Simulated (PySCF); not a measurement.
# MnSH₂: structure of the doublet

The task is one start of a wider search on MnSH₂: the doublet, built as T-shaped (ligand arrangement 1). It is relaxed, tested by its Hessian and followed downhill if it is a saddle.

Computed with PySCF 2.14.0. Level: PBE0, basis Mn def2-TZVP, S def2-TZVP, H def2-TZVP, no relativity, density fitting.

## (1) Starting geometry

4 atoms, charge 0, spin multiplicity 2.

Bond lengths: Mn1–S2 1.990 Å, Mn1–H3 1.510 Å, Mn1–H4 1.510 Å. Angles: S2–Mn1–H3 88.0°, S2–Mn1–H4 176.0°, H3–Mn1–H4 88.0°.

```xyz
4
charge 0 multiplicity 2
Mn    0.6979    0.0000   -0.0427
S    -1.2909    0.0000    0.0267
H     0.6979    0.0000    1.4673
H     2.2070    0.0000    0.0100
```

## (2) Relaxing the doublet from the T-shaped (ligand arrangement 1) start

The steps below are one call of a driver around PySCF. For each, scf.py gives the equivalent set-up of the SCF; relaxations use the driver's own optimiser. Before each start the driver seeks the lowest SCF state from one or more starting densities and follows internal instabilities, so scf.py alone need not reach the same state.

The program finds Cs symmetry in the start, which this walk keeps.

The input, scf.py:

```python
from pyscf import gto, scf, dft
mol = gto.M(atom='''
Mn     0.697943     0.000000    -0.042662
S     -1.290857     0.000000     0.026738
H      0.697943     0.000000     1.467338
H      2.207043     0.000000     0.010038''',
    basis={'Mn': 'def2-TZVP', 'S': 'def2-TZVP', 'H': 'def2-TZVP'},
    charge=0, spin=1)
mf = dft.UKS(mol, xc='PBE0')
mf.grids.atom_grid = (50, 194)
aux = {'Mn': 'def2-universal-JKFIT', 'S': 'def2-universal-JKFIT', 'H': 'def2-universal-JKFIT'}
mf = mf.density_fit(auxbasis=aux)
mf.kernel()
```

The optimiser's trace:

| step | energy (Eh) | change (kJ/mol) | largest symmetric gradient (Eh/bohr) |
| --- | --- | --- | --- |
| 0 | -1549.918495 | 0.00 | 0.04309 |
| 1 | -1549.925382 | -18.08 | 0.01801 |
| 2 | -1549.928016 | -25.00 | 0.00586 |
| 3 | -1549.928374 | -25.94 | 0.00324 |
| 4 | -1549.928646 | -26.65 | 0.00454 |
| 5 | -1549.929089 | -27.82 | 0.00795 |
| 6 | -1549.929544 | -29.01 | 0.00861 |
| 7 | -1549.930125 | -30.54 | 0.00682 |
| 8 | -1549.930451 | -31.39 | 0.00638 |
| 9 | -1549.932457 | -36.66 | 0.00811 |
| 10 | -1549.933869 | -40.36 | 0.04650 |
| 11 | -1549.935724 | -45.23 | 0.01310 |
| 12 | -1549.937520 | -49.95 | 0.01270 |
| 13 | -1549.939751 | -55.81 | 0.00932 |
| 14 | -1549.940044 | -56.58 | 0.00575 |
| 15 | -1549.940455 | -57.66 | 0.00508 |
| 16 | -1549.940712 | -58.33 | 0.00454 |
| 17 | -1549.940808 | -58.58 | 0.00315 |
| 18 | -1549.940878 | -58.77 | 0.00213 |
| 19 | -1549.940909 | -58.85 | 0.00164 |
| 20 | -1549.940923 | -58.89 | 0.00120 |
| 21 | -1549.940932 | -58.91 | 0.00083 |
| 22 | -1549.940942 | -58.93 | 0.00072 |
| 23 | -1549.940952 | -58.96 | 0.00045 |
| 24 | -1549.940960 | -58.98 | 0.00025 |
| 25 | -1549.940962 | -58.99 | 0.00011 |

The walk took 54 s on 4 threads, shared host.

It settles in Cs symmetry, 59.0 kJ/mol below the start, after 25 steps: H–H 0.825 Å, Mn–H 1.710 Å, Mn–H 1.794 Å, Mn–S 2.031 Å; H–H–Mn 70.8°, H–H–Mn 82.1°, H–Mn–H 27.1°, H–Mn–S 107.7°, H–Mn–S 134.8°.

## (3) Hessian and properties

The point is checked on the finer grid, and tightened if its gradient asks for it. The Hessian and the dipole derivatives come from central differences of analytic gradients, with steps of 0.01 bohr.

Changes to scf.py since step 2:

```diff
@@ -3,4 +3,4 @@
-Mn     0.697943     0.000000    -0.042662
-S     -1.290857     0.000000     0.026738
-H      0.697943     0.000000     1.467338
-H      2.207043     0.000000     0.010038''',
+Mn     0.684684     0.000000    -0.181162
+S     -1.300478     0.000000     0.247624
+H      1.545626     0.000000     1.297668
+H      2.194666     0.000000     0.789318''',
@@ -10 +10 @@
-mf.grids.atom_grid = (50, 194)
+mf.grids.atom_grid = (75, 302)
```

This SCF starts from the last density.

SCF at the final geometry:

```text
init E= -1549.94101285882
[... the frontier-level lines of each cycle are left out ...]
cycle= 1 E= -1549.94101285912  delta_E= -3.02e-10  |g|= 1.24e-05  |ddm|= 2.72e-05
cycle= 2 E= -1549.94101285861  delta_E= 5.08e-10  |g|= 5.12e-05  |ddm|= 3.71e-05
cycle= 3 E= -1549.94101285949  delta_E= -8.73e-10  |g|= 6.33e-06  |ddm|= 2.32e-05
cycle= 4 E= -1549.94101285979  delta_E= -3.02e-10  |g|= 6.34e-06  |ddm|= 2.77e-05
cycle= 5 E= -1549.94101286143  delta_E= -1.64e-09  |g|= 5.44e-06  |ddm|= 0.000221
cycle= 6 E= -1549.94101286168  delta_E= -2.59e-10  |g|= 2.66e-06  |ddm|= 6.87e-05
cycle= 7 E= -1549.94101286195  delta_E= -2.64e-10  |g|= 1.97e-06  |ddm|= 7.82e-05
cycle= 8 E= -1549.94101286199  delta_E= -4.07e-11  |g|= 1.95e-06  |ddm|= 9.35e-06
Extra cycle  E= -1549.94101286201  delta_E= -2.41e-11  |g|= 2.3e-06  |ddm|= 6.61e-06
converged SCF energy = -1549.94101286201  <S^2> = 2.2603622  2S+1 = 3.1688245
```

The whole step took 55 s.

Geometry: Cs; H–H 0.824 Å, Mn–H 1.711 Å, Mn–H 1.795 Å, Mn–S 2.031 Å; H–H–Mn 70.8°, H–H–Mn 82.1°, H–Mn–H 27.1°, H–Mn–S 108.0°, H–Mn–S 135.1°.

Modes, for the most abundant isotopes:

```csv
symmetry,ω (cm⁻¹),IR (km/mol)
a',243,12.4
a'',256,0.2
a',421,554
a',520,311
a',1434,178
a',3108,1756
```

Every mode is real; the point is a minimum.

Properties at this point:

```yaml
Dipole_moment: 5.41 D
Highest_occupied_level: -5.85 eV
Lowest_empty_level: -2.72 eV
Rotational_constants: 4.271, 0.1889, 0.1809 cm⁻¹
Zero-point_energy: 35.8 kJ/mol
Principal_polarisabilities: 36.8, 47.2, 96.2 bohr³
Atomisation_energy_without_zero-point_energy: 534 kJ/mol
Principal_traceless_quadrupole_moments_about_the_centre_of_mass: -1.06, 0.23, 0.82 D Å
Entropy_at_298.15_K_and_1_bar_electronic_part_spin_only: 283.2 J/(mol K)
Heat_capacity_Cp_at_298.15_K: 59.4 J/(mol K)
Enthalpy_at_298.15_K_above_0_K: 13.80 kJ/mol
Rotational_symmetry_number: 1
Spin_squared_⟨S²⟩: 2.260
```

Charges (e) and bond orders:

```json
{"atom": "Mn1", "Mulliken": "0.42", "Löwdin": "-0.16", "polar tensor": "0.12", "spin (Mulliken)": "1.77", "Mayer order to Mn1": "–"}
{"atom": "S2", "Mulliken": "-0.53", "Löwdin": "-0.04", "polar tensor": "-0.43", "spin (Mulliken)": "-0.82", "Mayer order to Mn1": "1.94"}
{"atom": "H3", "Mulliken": "0.10", "Löwdin": "0.12", "polar tensor": "0.41", "spin (Mulliken)": "-0.01", "Mayer order to Mn1": "0.35"}
{"atom": "H4", "Mulliken": "0.01", "Löwdin": "0.08", "polar tensor": "-0.10", "spin (Mulliken)": "0.06", "Mayer order to Mn1": "0.34"}
```

Mulliken populations on Mn1: s 6.43, p 12.30, d 5.86, f 0.00.

## (4) What came out

| quantity | value |
| --- | --- |
| minimum | broken-symmetry (Ms = 1/2), Cs |
| geometry | H–H 0.824 Å, Mn–H 1.711 Å, Mn–H 1.795 Å, Mn–S 2.031 Å; H–H–Mn 70.8°, H–H–Mn 82.1°, H–Mn–H 27.1°, H–Mn–S 108.0°, H–Mn–S 135.1° |
| wavenumbers (cm⁻¹) | 243 (a'), 256 (a''), 421 (a'), 520 (a'), 1434 (a'), 3108 (a') |
| dipole moment | 5.41 D |
| highest occupied, lowest empty level (either spin) | -5.85, -2.72 eV |
| polar-tensor charge of Mn1 | +0.12 e |
| zero-point energy | 35.8 kJ/mol |
| entropy at 298.15 K | 283.2 J/(mol K) |
| atomisation energy (no zero-point energy) | 534 kJ/mol |
| ⟨S²⟩ | 2.260 |

The T-shaped (ligand arrangement 1) start keeps its Cs symmetry and ends in a minimum. The determinant is spin-contaminated (⟨S²⟩ = 2.26 against 0.75), so it is no pure spin state. In the infrared the band at 3108 cm⁻¹ (a') leads. With 5.4 D the molecule is strongly polar. Other starts or spin states, not run here, may lie lower. The determinant is spin-contaminated (⟨S²⟩ = 2.26, pure value 0.75). Open d and f shells are described by one determinant, and the ground state may have another occupation or spin.

The search up to here took 2.6 min.
